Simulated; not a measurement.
# Ta2AlN3: one candidate of a structure search, part 2 of 4

The task: take a trial cell of Ta2AlN3 to zero force and stress.

DFT PBE, scalar-relativistic, plane waves, PAW.

## (4) Coarse relaxation

input.yaml

```yaml
crystal:
  lattice:
    - [3.35333721, 0.0, 0.0]
    - [-1.6766686, 2.90407521, 0.0]
    - [0.0, 0.0, 8.21396509]
  atoms:
    - { symbol: Ta, position: [0.33333333, 0.66666667, 0.16666667] }
    - { symbol: Ta, position: [0.66666667, 0.33333333, 0.83333333] }
    - { symbol: Al, position: [0.0, 0.0, 0.5] }
    - { symbol: "N", position: [0.0, 0.0, 0.0] }
    - { symbol: "N", position: [0.66666667, 0.33333333, 0.33333333] }
    - { symbol: "N", position: [0.33333333, 0.66666667, 0.66666667] }
basis:
  ecutwfc: 420
kpoints:
  mp_grid: { grid: [6, 6, 2] }
hamiltonian:
  xc: pbe
scf:
  occupations: { method: gaussian, width: 0.1 }
  lower_state_search: "off"
output:
  forces: true
  stress: true
  eigenvalues: true
relax:
  adjacent_minimum: "off"
  f_tol: 0.04
  max_steps: 70
  cell: { stress_tol: 0.4 }
```

The run is started by

```console
dft run input.yaml --threads 1 --pin off --max-ram 2560MiB --backend cpu --events-out ev --progress --plain --runs-dir out
```

The program printed:

```text
Warning: RAYON_NUM_THREADS=1 ignored (pool sized by the plan → 1); use --threads N
Engine: dft, x86_64-unknown-linux-gnu
Pseudopotentials: kind: paw
Pseudopotential: Ta, paw, valence charge 13, recommended cutoff 420 eV (normal), Ta.paw
Pseudopotential: Al, paw, valence charge 3, recommended cutoff 420 eV (normal), Al.paw
Pseudopotential: N, paw, valence charge 5, recommended cutoff 420 eV (normal), N.paw
Functional definition: PBE
  parameter kappa = 0.804
  parameter beta = 0.06672455060314922
  exchange = pbe_x(kappa = kappa, mu = beta*pi^2/3)
  correlation = pbe_c(beta = beta)
Crystal: 6 atoms, lattice volume = 79.990 Å³
Basis set: ecut = 420 eV, 1587 PW (Γ), exchange–correlation on 48×48×120 points (8 copies of the dense FFT grid, shifted against one another)
Bands: 28, of which v1, the nominal top of the filled ones, is band 22 counted from 1 (21 counted from 0)
Symmetry: 12 space group operations
Space group: P-3m1 (ITA 164), of the structure as read, at distance tolerance 4.3e-5 Å
k-points: 14 of 72
Non-local potential: Ta, projectors of the file, l = 0: 3, l = 1: 2, l = 2: 2, l = 3: 1
Non-local potential: Al, projectors of the file, l = 0: 2, l = 1: 2, l = 2: 1
Non-local potential: N, projectors of the file, l = 0: 2, l = 1: 2, l = 2: 1
PAW form: soft (Blöchl's): semilocal exchange-correlation on the pseudo side does not see the compensation charge
PAW one-centre angular grid: Ta, 590 points (default); XC on 64 Gauss nodes
PAW one-centre angular grid: Al, 110 points (default); XC on 64 Gauss nodes
PAW one-centre angular grid: N, 110 points (default); XC on 64 Gauss nodes
Initial density: superposition of atomic densities (neutral atoms: chi_scale 0, normalization atom), corrected by the library's trained network
Initial wavefunctions: pseudopotential atomic-orbital guess
Functional: x = pbe(κ = 0.804, μ = 0.2195149727645171), c = pbe(β = 0.06672455060314922)
SCF iter   1: F=—  HF=-21555.643923 eV  |F-HF|=—  |Δ(HF+E_count)|=         —  Δρ=7.42e-3  dr2=2.40e-1  ethr=1.77e-3  ⟨swp⟩=5.3  Hψ=1708  notcnv=0
preconditioner: auto → Kerker (q_TF=auto, 2.470 Å⁻¹)  [metal: Δε(μ)=0.039 eV  Ē_g=8.212 eV  σ=0.100 eV  W_gap=0.21  n_scr=24 (ndim 8)  ℏωp=22.0 eV  f_vac=0.000  D(μ)=5.23/eV (n_scr^D=50)]
SCF iter   2: F=—  HF=-21555.628544 eV  |F-HF|=—  |Δ(HF+E_count)|=   1.54e-2  Δρ=3.79e-3  dr2=9.50e-2  ethr=5.45e-4  ⟨swp⟩=1.0  Hψ=504  notcnv=0
SCF iter   3: F=—  HF=-21555.618708 eV  |F-HF|=—  |Δ(HF+E_count)|=   9.84e-3  Δρ=1.06e-3  dr2=9.43e-3  ethr=2.16e-4  ⟨swp⟩=1.9  Hψ=419  notcnv=0
SCF iter   4: F=—  HF=-21555.617511 eV  |F-HF|=—  |Δ(HF+E_count)|=   1.20e-3  Δρ=4.44e-4  dr2=2.84e-4  ethr=2.14e-5  ⟨swp⟩=1.9  Hψ=451  notcnv=0
SCF iter   5: F=—  HF=-21555.617489 eV  |F-HF|=—  |Δ(HF+E_count)|=   2.18e-5  Δρ=8.51e-5  dr2=6.52e-6  ethr=6.44e-7  ⟨swp⟩=2.2  Hψ=536  notcnv=0
SCF iter   6: F=—  HF=-21555.617514 eV  |F-HF|=—  |Δ(HF+E_count)|=   2.52e-5  Δρ=3.22e-5  dr2=8.35e-7  ethr=1.48e-8  ⟨swp⟩=2.0  Hψ=583  notcnv=0  defer=4
SCF iter   7: F=-21555.617514 eV  HF=-21555.617514 eV  |F-HF|=4.30e-8  |Δ(HF+E_count)|=   1.59e-7  Δρ=9.09e-6  dr2=8.15e-8  ethr=2.27e-10  ⟨swp⟩=6.5  Hψ=1864  notcnv=0
SCF 1 converged in 7 iterations: F = -21555.617514 eV  dr2 = 8.15e-8
relax step   1: F+E_penalty+E_count = -21555.61751370 eV  Δ(F+E_penalty+E_count) = +0.000e0 eV  max|allowed force component| = 1.976e0 eV/Å  Δτ_max = 0.0000 Å  P = -40.252 GPa  Ω = 79.990 Å³  (7 SCF iters, dr2 threshold 1.00e-7 eV, accepted)
Crystal: 6 atoms, lattice volume = 69.775 Å³
Basis set: ecut = 420 eV, 1371 PW (Γ), exchange–correlation on 48×48×120 points (8 copies of the dense FFT grid, shifted against one another)
Initial density: handed on by an earlier stage of this run
Initial wavefunctions: those handed on with the density
SCF iter   1: F=—  HF=-21558.364730 eV  |F-HF|=—  |Δ(HF+E_count)|=         —  Δρ=2.22e-2  dr2=1.58e0  ethr=3.10e-3  ⟨swp⟩=9.8  Hψ=2062  notcnv=0
preconditioner: auto → Kerker (q_TF=auto, 2.526 Å⁻¹)  [metal: Δε(μ)=0.062 eV  Ē_g=9.322 eV  σ=0.100 eV  W_gap=0.31  n_scr=24 (ndim 8)  ℏωp=23.5 eV  f_vac=0.000  D(μ)=3.94/eV (n_scr^D=38)]
SCF iter   2: F=—  HF=-21558.234122 eV  |F-HF|=—  |Δ(HF+E_count)|=   1.31e-1  Δρ=1.14e-2  dr2=7.88e-1  ethr=3.10e-3  ⟨swp⟩=1.3  Hψ=509  notcnv=0
SCF iter   3: F=—  HF=-21558.121334 eV  |F-HF|=—  |Δ(HF+E_count)|=   1.13e-1  Δρ=3.59e-3  dr2=1.04e-1  ethr=1.79e-3  ⟨swp⟩=2.0  Hψ=493  notcnv=0  defer=2
SCF iter   4: F=—  HF=-21558.104994 eV  |F-HF|=—  |Δ(HF+E_count)|=   1.63e-2  Δρ=1.13e-3  dr2=7.27e-4  ethr=2.36e-4  ⟨swp⟩=2.0  Hψ=540  notcnv=0  defer=12
SCF iter   5: F=—  HF=-21558.105039 eV  |F-HF|=—  |Δ(HF+E_count)|=   4.57e-5  Δρ=2.89e-4  dr2=6.17e-5  ethr=1.65e-6  ⟨swp⟩=2.3  Hψ=613  notcnv=0  defer=12
SCF iter   6: F=—  HF=-21558.105027 eV  |F-HF|=—  |Δ(HF+E_count)|=   1.27e-5  Δρ=6.82e-5  dr2=4.79e-6  ethr=1.40e-7  ⟨swp⟩=2.0  Hψ=570  notcnv=0  defer=12
SCF iter   7: F=-21558.105026 eV  HF=-21558.105026 eV  |F-HF|=2.52e-7  |Δ(HF+E_count)|=   5.71e-7  Δρ=2.45e-5  dr2=4.26e-7  ethr=1.36e-9  ⟨swp⟩=9.7  Hψ=1950  notcnv=0
SCF 2 converged in 7 iterations: F = -21558.105026 eV  dr2 = 4.26e-7
relax step   2: F+E_penalty+E_count = -21558.10502588 eV  Δ(F+E_penalty+E_count) = -2.488e0 eV  max|allowed force component| = 1.753e0 eV/Å  Δτ_max = 0.0758 Å  P = -25.215 GPa  Ω = 69.775 Å³  energy of the carried Pulay correction = +2.319e-2 eV  (7 SCF iters, dr2 threshold 6.00e-7 eV, accepted)
Crystal: 6 atoms, lattice volume = 61.652 Å³
Basis set: ecut = 420 eV, 1213 PW (Γ), exchange–correlation on 48×48×120 points (8 copies of the dense FFT grid, shifted against one another)
iter 1 solved again at ethr=2.44e-3 eV; its pass at ethr=3.10e-3 eV (dr2=1.07e0 eV) is discarded
SCF iter   1: F=—  HF=-21559.315955 eV  |F-HF|=—  |Δ(HF+E_count)|=         —  Δρ=2.44e-2  dr2=1.09e0  ethr=2.44e-3  ⟨swp⟩=1.0  Hψ=2470  notcnv=0
preconditioner: auto → Resta (q_TF=auto, 2.579 Å⁻¹)  ε∞=6.9  [insulator: Δε(μ)=0.118 eV  Ē_g=10.341 eV  σ=0.100 eV  W_gap=0.56  n_scr=24 (ndim 8)  ℏωp=25.0 eV  f_vac=0.000  D(μ)=0.73/eV (n_scr^D=2)  ε∞_Penn≈6.9]
SCF iter   2: F=—  HF=-21559.147833 eV  |F-HF|=—  |Δ(HF+E_count)|=   1.68e-1  Δρ=9.73e-3  dr2=2.65e-1  ethr=2.44e-3  ⟨swp⟩=2.3  Hψ=543  notcnv=0
SCF iter   3: F=—  HF=-21559.093724 eV  |F-HF|=—  |Δ(HF+E_count)|=   5.41e-2  Δρ=2.37e-3  dr2=8.03e-3  ethr=6.01e-4  ⟨swp⟩=2.1  Hψ=598  notcnv=0  defer=18
SCF iter   4: F=—  HF=-21559.092639 eV  |F-HF|=—  |Δ(HF+E_count)|=   1.09e-3  Δρ=7.60e-4  dr2=2.29e-4  ethr=1.82e-5  ⟨swp⟩=2.0  Hψ=516  notcnv=0  defer=18
SCF iter   5: F=—  HF=-21559.092643 eV  |F-HF|=—  |Δ(HF+E_count)|=   4.08e-6  Δρ=1.22e-4  dr2=8.27e-6  ethr=5.21e-7  ⟨swp⟩=2.1  Hψ=585  notcnv=0  defer=18
SCF iter   6: F=-21559.092643 eV  HF=-21559.092644 eV  |F-HF|=1.24e-7  |Δ(HF+E_count)|=   7.17e-7  Δρ=3.02e-5  dr2=4.58e-7  ethr=1.36e-9  ⟨swp⟩=10.9  Hψ=2016  notcnv=0
SCF 3 converged in 6 iterations: F = -21559.092643 eV  dr2 = 4.58e-7
relax step   3: F+E_penalty+E_count = -21559.09264339 eV  Δ(F+E_penalty+E_count) = -9.876e-1 eV  max|allowed force component| = 1.231e0 eV/Å  Δτ_max = 0.0882 Å  P = +3.636 GPa  Ω = 61.652 Å³  energy of the carried Pulay correction = +4.404e-2 eV  (6 SCF iters, dr2 threshold 6.00e-7 eV, accepted)
[... from here on, the SCF cycles and remarks between the steps are left out ...]
relax step   4: F+E_penalty+E_count = -21559.12102611 eV  Δ(F+E_penalty+E_count) = -2.838e-2 eV  max|allowed force component| = 8.188e-1 eV/Å  Δτ_max = 0.0801 Å  P = +0.441 GPa  Ω = 61.271 Å³  energy of the carried Pulay correction = +4.507e-2 eV  (6 SCF iters, dr2 threshold 6.00e-7 eV, accepted)
relax step   5: F+E_penalty+E_count = -21559.15141237 eV  Δ(F+E_penalty+E_count) = -3.039e-2 eV  max|allowed force component| = 1.713e-1 eV/Å  Δτ_max = 0.0314 Å  P = -0.629 GPa  Ω = 61.851 Å³  energy of the carried Pulay correction = +4.350e-2 eV  (6 SCF iters, dr2 threshold 6.00e-7 eV, accepted)
relax step   6: F+E_penalty+E_count = -21559.15389996 eV  Δ(F+E_penalty+E_count) = -2.488e-3 eV  max|allowed force component| = 7.046e-2 eV/Å  Δτ_max = 0.0060 Å  P = +0.303 GPa  Ω = 61.708 Å³  energy of the carried Pulay correction = +4.388e-2 eV  (6 SCF iters, dr2 threshold 6.00e-7 eV, accepted)
relax step   7: F+E_penalty+E_count = -21559.15335222 eV  Δ(F+E_penalty+E_count) = +5.477e-4 eV  max|allowed force component| = 1.576e-1 eV/Å  Δτ_max = 0.0105 Å  P = +0.478 GPa  Ω = 61.794 Å³  energy of the carried Pulay correction = +4.365e-2 eV  (6 SCF iters, dr2 threshold 6.00e-7 eV, rejected (line search))
relax step   8: F+E_penalty+E_count = -21559.15463087 eV  Δ(F+E_penalty+E_count) = -7.309e-4 eV  max|allowed force component| = 2.821e-2 eV/Å  Δτ_max = 0.0047 Å  P = +0.047 GPa  Ω = 61.819 Å³  energy of the carried Pulay correction = +4.358e-2 eV  (6 SCF iters, accepted)
relax step   9: F+E_penalty+E_count = -21559.15459091 eV  Δ(F+E_penalty+E_count) = +3.996e-5 eV  max|allowed force component| = 1.334e-2 eV/Å  Δτ_max = 0.0015 Å  P = +0.004 GPa  Ω = 61.843 Å³  energy of the carried Pulay correction = +4.352e-2 eV  (6 SCF iters, accepted)
relax step  10: F+E_penalty+E_count = -21559.13990773 eV  Δ(F+E_penalty+E_count) = +1.468e-2 eV  max|allowed force component| = 1.269e-2 eV/Å  Δτ_max = 0.0000 Å  P = -0.421 GPa  Ω = 61.843 Å³  stress off target by 4.25e-1 GPa  SCF on the basis re-selected at this cell (its energy is not comparable with the rows above)  (6 SCF iters)
relax step  11: F+E_penalty+E_count = -21559.14033959 eV  Δ(F+E_penalty+E_count) = -4.319e-4 eV  max|allowed force component| = 2.839e-3 eV/Å  Δτ_max = 0.0011 Å  P = -0.022 GPa  Ω = 61.747 Å³  energy of the carried Pulay correction = +2.892e-4 eV  (6 SCF iters, dr2 threshold 4.52e-7 eV, accepted)
iter 1 solved again at ethr=2.64e-8 eV; its pass at ethr=3.10e-3 eV (dr2=1.16e-5 eV) is discarded
SCF iter   1: F=—  HF=-21559.140044 eV  |F-HF|=—  |Δ(HF+E_count)|=         —  Δρ=8.49e-6  dr2=6.84e-9  ethr=2.64e-8  ⟨swp⟩=3.4  Hψ=2884  notcnv=0
preconditioner: auto → Resta (q_TF=auto, 2.578 Å⁻¹)  ε∞=6.9  [insulator: Δε(μ)=0.170 eV  Ē_g=10.278 eV  σ=0.100 eV  W_gap=0.77  n_scr=24 (ndim 8)  ℏωp=25.0 eV  f_vac=0.000  D(μ)=0.61/eV (n_scr^D=2)  ε∞_Penn≈6.9]
SCF iter   2: F=—  HF=-21559.140096 eV  |F-HF|=—  |Δ(HF+E_count)|=   5.12e-5  Δρ=4.33e-6  dr2=1.38e-9  ethr=1.55e-11  ⟨swp⟩=2.9  Hψ=780  notcnv=0
iter 3 did not close the SCF: its close was put off for the readings that it lacked (scf_convergence_deferred on its scf_iter line)
SCF iter   3: F=-21559.140096 eV  HF=-21559.140096 eV  |F-HF|=2.51e-10  |Δ(HF+E_count)|=   4.59e-9  Δρ=1.03e-6  dr2=9.37e-11  ethr=3.13e-12  ⟨swp⟩=2.0  Hψ=569  notcnv=0
iter 4 did not close the SCF: its close was put off for the readings that it lacked (scf_convergence_deferred on its scf_iter line)
SCF iter   4: F=-21559.140096 eV  HF=-21559.140096 eV  |F-HF|=3.64e-12  |Δ(HF+E_count)|=  2.66e-10  Δρ=9.40e-8  dr2=1.29e-12  ethr=1.00e-12  ⟨swp⟩=1.0  Hψ=392  notcnv=0
iter 5 did not close the SCF: its close was put off for the readings that it lacked (scf_convergence_deferred on its scf_iter line)
SCF iter   5: F=-21559.140096 eV  HF=-21559.140096 eV  |F-HF|=3.64e-12  |Δ(HF+E_count)|=  2.18e-11  Δρ=2.66e-8  dr2=1.71e-13  ethr=1.00e-12  ⟨swp⟩=1.0  Hψ=392  notcnv=0
iter 6 did not close the SCF: its close was put off for the readings that it lacked (scf_convergence_deferred on its scf_iter line)
SCF iter   6: F=-21559.140096 eV  HF=-21559.140096 eV  |F-HF|=7.28e-12  |Δ(HF+E_count)|=  7.28e-12  Δρ=6.37e-9  dr2=2.34e-14  ethr=1.00e-12  ⟨swp⟩=1.0  Hψ=392  notcnv=0
SCF iter   7: F=-21559.140096 eV  HF=-21559.140096 eV  |F-HF|=7.28e-12  |Δ(HF+E_count)|=  1.46e-11  Δρ=1.64e-9  dr2=1.28e-15  ethr=1.00e-12  ⟨swp⟩=1.0  Hψ=840  notcnv=0
SCF 12 converged in 7 iterations: F = -21559.140096 eV  dr2 = 1.28e-15
relax step  12: F+E_penalty+E_count = -21559.14009553 eV  Δ(F+E_penalty+E_count) = +2.441e-4 eV  max|allowed force component| = 2.888e-3 eV/Å  Δτ_max = 0.0000 Å  P = -0.027 GPa  Ω = 61.747 Å³  stress off target by 5.81e-2 GPa  SCF on the basis re-selected at this cell (its energy is not comparable with the rows above)  (7 SCF iters)
basis re-selected at this cell: Δ(F+E_penalty+E_count) = +2.441e-4 eV, ΔP = -0.005 GPa vs the last step (what re-selecting the basis moved, of the pressure what is left beyond the Pulay correction that the steps carried, after the strain that the cell walked since its last selection, with what the two solves' SCF thresholds leave and, on support functions, any second-order correction that the steps lacked; it is no measure of the basis error at this ecutwfc). This SCF's stress stands 5.81e-2 GPa from its target on what of the cell is left free (relax.cell.stress_tol is 4.00e-1 GPa) and its largest allowed force component is 2.89e-3 eV/Å (relax.f_tol is 4.00e-2 eV/Å): within both
SCF converged after 7 iterations
Free energy (F): -21559.140096 eV
Harris-Foulkes:  -21559.140096 eV  (|F-HF|=7.28e-12)
Internal energy: -21559.137026 eV  (E = F + TS)
E sigma→0 (E₀):  -21559.138561 eV
Entropy (-TS):   -0.003070 eV (-0.512 meV/atom)
Fermi energy:    18.412046 eV
--- Per-component energies (eV) ---
  E_band       = -119.453017
  E_kinetic    = 1160.784641
  E_local      = -2236.290236  (includes V_loc(G=0)·N_el)
  E_nonlocal   = 174.304899
  E_hartree    = 871.732181
  E_xc         = -662.167095
  E_vxc        = -673.513885  (∫ρ·V_xc dr)
  E_paw        = -17643.156947  (= ΣΔE_a)
  E_vpaw       = -288.203408  (= ΣTr[D̂ρ^β])
  E_aug_tail   = 0.000609  (compensation charges beyond the density's cutoff)
  E_ewald      = -3224.345078
  E_smearing   = -0.003070  (= −TS)
  E_closure    = 0.000000  (closes the sum)
  Σ components = -21559.140096   (vs F -21559.140096, Δ=0.00e0)
--- Forces (eV/Å), atoms counted from 1 ---
  atom   1  Ta     0.00000000    -0.00000000    -0.00136482
  atom   2  Ta    -0.00000000     0.00000000     0.00136482
  atom   3  Al     0.00000000     0.00000000     0.00000000
  atom   4  N      0.00000000     0.00000000     0.00000000
  atom   5  N     -0.00000000     0.00000000     0.00288807
  atom   6  N      0.00000000    -0.00000000    -0.00288807
  max |Σ_I F_I| component: 9.25e-18 eV/Å
--- Stress (GPa, compression-positive) ---
       -0.011493       0.000000      -0.000000
        0.000000      -0.011493      -0.000000
       -0.000000      -0.000000      -0.058141
  P = ⅓ Tr σ = -0.0270 GPa (-0.270 kbar)
--- Band table (eV; the first three rows and the last of 14) ---
  k-point 0: bands = ["-50.8407", "-50.7671", "-17.9440", "-17.1828", "-17.1828", "-17.1684", "-17.0797", "-17.0797", "-0.3525", "1.3697", "2.2569", "9.0329", "10.7921", "10.7921", "10.7977", "14.1492", "14.1492", "15.4358", "15.4358", "15.4986", "16.7775", "16.7775", "17.2676", "18.6576", "19.7922", "19.8776", "19.8776", "20.0781"]
  k-point 1: bands = ["-50.8407", "-50.7671", "-17.9427", "-17.1828", "-17.1828", "-17.1699", "-17.0798", "-17.0798", "-0.0369", "0.6042", "2.8337", "8.2688", "10.7756", "10.7756", "12.5336", "13.7781", "14.5168", "14.5168", "14.9552", "14.9552", "16.8765", "16.8765", "17.3646", "19.0334", "19.8027", "19.8027", "20.1187", "20.1187"]
  k-point 2: bands = ["-50.8260", "-50.7611", "-17.8967", "-17.4125", "-17.2446", "-17.2278", "-17.1271", "-17.0958", "0.1173", "1.3980", "2.4788", "9.4814", "9.7981", "10.9538", "11.8329", "12.8964", "13.6645", "13.8874", "14.5732", "14.8963", "16.2540", "17.7285", "17.7477", "19.3229", "19.7599", "20.0998", "20.5313", "20.7370"]
  k-point 13: bands = ["-50.7573", "-50.7573", "-17.8139", "-17.7478", "-17.7478", "-17.4583", "-17.2325", "-17.2325", "1.0731", "2.8639", "2.8639", "10.0098", "10.0315", "10.0315", "11.3872", "11.4015", "11.4015", "11.4101", "13.8948", "13.8948", "17.9438", "17.9438", "18.3354", "19.6717", "20.8454", "20.8454", "22.9351", "23.1969"]
--- Relaxed structure (10 steps of the walk, 9 accepted, 2 SCFs on fresh bases) ---
  F+E_penalty+E_count = -21559.14009553 eV   max|allowed force component| = 2.888e-3 eV/Å   (the final SCF, on the basis selected at the relaxed cell)
  cell:  # Å, volume = 61.7475 Å³
    - [3.0907885898852188, -2.660733910785353e-9, -3.6463948127259886e-17]
    - [-1.5453942926383462, 2.67670143789805, 1.8231974063629964e-17]
    - [-8.931806683072232e-17, 7.689035867550694e-26, 7.463630621301417]
  atoms:
    - { symbol: Ta, position: [0.33333333333333337, 0.6666666666666666, 0.15244605603626035] }
    - { symbol: Ta, position: [0.6666666666666666, 0.3333333333333333, 0.84755394396374] }
    - { symbol: Al, position: [-1.232595164407831e-32, -3.870057513778844e-33, 0.5000000000000001] }
    - { symbol: N, position: [-8.427732904767497e-32, -2.639544328964499e-32, -2.815892944872186e-19] }
    - { symbol: N, position: [0.6666666666666666, 0.3333333333333333, 0.34937406668044946] }
    - { symbol: N, position: [0.3333333333333333, 0.6666666666666666, 0.6506259333195507] }
```

Run time: 13 s. Hardware: 1 thread of Intel Xeon 6975P-C (Granite Rapids), shared host; peak memory 0.4 GiB.

Relaxation path:

```
step  energy from step 1 (eV/cell)  largest force component (eV/Å)  pressure (GPa)  volume (Å³)
   1                        0.0000                          1.9761          -40.25        79.99
   2                       -2.4875                          1.7533          -25.22        69.77
   3                       -3.4751                          1.2313            3.64        61.65
   4                       -3.5035                          0.8188            0.44        61.27
   5                       -3.5339                          0.1713           -0.63        61.85
   6                       -3.5364                          0.0705            0.30        61.71
   7                       -3.5358                          0.1576            0.48        61.79
   8                       -3.5371                          0.0282            0.05        61.82
   9                       -3.5371                          0.0133            0.00        61.84
  10                       -3.5224                          0.0127           -0.42        61.84
  11                       -3.5228                          0.0028           -0.02        61.75
  12                       -3.5226                          0.0029           -0.03        61.75
```

Step 1 is the start. Steps 10, 12 each repeat the geometry before them on a plane-wave basis chosen anew, so the energy can jump there without any move. Step 7 was tried and not accepted.

|  | before | after | change |
| --- | --- | --- | --- |
| a (Å) | 3.353 | 3.091 | -7.8 % |
| b (Å) | 3.353 | 3.091 | -7.8 % |
| c (Å) | 8.214 | 7.464 | -9.1 % |
| volume (Å³/atom) | 13.33 | 10.29 | -22.8 % |
| shortest distance (Å) | 2.371 | 2.109 | -11.1 % |
| space group (0.01 Å) | P-3m1 | P-3m1 | same |

Forces and stress were held to the start's 12 operations: a distortion of lower symmetry was not tested.

## (5) Another rough relaxation

The end of the coarse run is made exact in the group found at a tolerance of 0.06 Å and reduced to its primitive cell.

input.yaml

```yaml
crystal:
  lattice:
    - [3.0907885899, 0.0, 0.0]
    - [-1.5453942949, 2.6767014366, 0.0]
    - [0.0, 0.0, 7.4636306213]
  atoms:
    - { symbol: Ta, position: [0.3333333333, 0.6666666667, 0.152446056] }
    - { symbol: Ta, position: [0.6666666667, 0.3333333333, 0.847553944] }
    - { symbol: Al, position: [0.0, 0.0, 0.5] }
    - { symbol: "N", position: [0.0, 0.0, 0.0] }
    - { symbol: "N", position: [0.6666666667, 0.3333333333, 0.3493740667] }
    - { symbol: "N", position: [0.3333333333, 0.6666666667, 0.6506259333] }
basis:
  ecutwfc: 420
kpoints:
  mp_grid: { grid: [6, 6, 4] }
hamiltonian:
  xc: pbe
scf:
  occupations: { method: gaussian, width: 0.1 }
  lower_state_search: "off"
output:
  forces: true
  stress: true
  eigenvalues: true
relax:
  adjacent_minimum: "off"
  f_tol: 0.04
  max_steps: 70
  cell: { stress_tol: 0.4 }
```

The run is started by

```console
dft run input.yaml --threads 1 --pin off --max-ram 2560MiB --backend cpu --events-out ev --progress --plain --runs-dir out
```

The program printed (excerpt; [...] marks lines left out):

```text
[...]
relax step   5: F+E_penalty+E_count = -21559.14368645 eV  Δ(F+E_penalty+E_count) = +2.289e-4 eV  max|allowed force component| = 4.960e-3 eV/Å  Δτ_max = 0.0000 Å  P = -0.009 GPa  Ω = 61.674 Å³  stress off target by 1.80e-2 GPa  SCF on the basis re-selected at this cell (its energy is not [...]
SCF converged after 7 iterations
Free energy (F): -21559.143686 eV
[...]
E sigma→0 (E₀):  -21559.140519 eV
[...]
    - { symbol: Ta, position: [0.6666666666666666, 0.33333333333333326, 0.8469035436555881] }
    - { symbol: Al, position: [-9.687429163881533e-37, -2.616990207141583e-35, 0.5] }
    - { symbol: N, position: [-6.855308222592371e-35, -5.55876201590657e-36, -4.838286926232009e-36] }
    - { symbol: N, position: [0.6666666666666666, 0.33333333333333326, 0.3496491233229884] }
    - { symbol: N, position: [0.33333333333333326, 0.6666666666666665, 0.6503508766770117] }
```

Run time: 6.6 s. Hardware: 1 thread of Intel Xeon 6975P-C (Granite Rapids), shared host; peak memory 0.4 GiB.

(Part 2 of 4 ends here.)
